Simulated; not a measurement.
Run this with the program's Python interface and show what comes out.

`ili.py`
```python
"""Basis-set convergence for ILi."""

import logging
import sys

import dft as az

logging.basicConfig(stream=sys.stdout, format="%(levelname)s %(message)s")
log = logging.getLogger("run")
log.setLevel(logging.INFO)

GEOMETRY = """
Li    0.00000    0.00000    0.00000
I     0.00000    0.00000    2.59500
"""


def main() -> None:
    ili = az.Crystal.molecule()
    for line in GEOMETRY.strip().splitlines():
        symbol, *xyz = line.split()
        ili = ili.atom(symbol, [float(v) for v in xyz])

    setup = ili.calculation()
    setup = setup.correlation("mp2")
    setup = setup.spin("collinear", total=4)

    energies = {}
    for basis in ["def2-SVP", "def2-SVPD", "def2-TZVP", "def2-TZVPP"]:
        rep = setup.basis(gaussian=basis).run(threads=1, backend="cpu").report
        size = rep["n_frozen"] + rep["n_occupied"][0] + rep["n_virtual"][0]
        energies[basis] = (rep["reference_energy_ev"] / 27.211386246, rep["free_energy_ev"] / 27.211386246)
        log.info(f"{basis:14s} {size:4d} orbitals  reference {energies[basis][0]:14.6f} Ha  total {energies[basis][1]:14.6f} Ha")

    last = energies["def2-TZVPP"][1]
    for basis, (_, total) in energies.items():
        log.info(f"{basis:14s} lies {27.211386 * (total - last):9.4f} eV above def2-TZVPP")


if __name__ == "__main__":
    main()
```

`python ili.py` gives:
```text
INFO def2-SVP         35 orbitals  reference    -303.771276 Ha  total    -303.858501 Ha
INFO def2-SVPD        47 orbitals  reference    -303.805537 Ha  total    -303.898920 Ha
INFO def2-TZVP        64 orbitals  reference    -303.810157 Ha  total    -304.288356 Ha
INFO def2-TZVPP       69 orbitals  reference    -303.813853 Ha  total    -304.294687 Ha
INFO def2-SVP       lies   11.8692 eV above def2-TZVPP
INFO def2-SVPD      lies   10.7694 eV above def2-TZVPP
INFO def2-TZVP      lies    0.1723 eV above def2-TZVPP
INFO def2-TZVPP     lies    0.0000 eV above def2-TZVPP
```

What to keep in mind:
- The input holds a mistake (the spin state is higher than the ground state's), so what it prints is no property of ILi.
- The geometry is a force-field or estimated start, not a minimum of this method, and the last set is no limit. Much of the fall in a total is atomic energy, which cancels in bond and reaction energies.
- def2 sets replace the cores of elements past krypton by effective core potentials.
- It ran for 14 s on 1 thread of Arm Neoverse V1, on a shared host, peak memory 0.18 GiB.
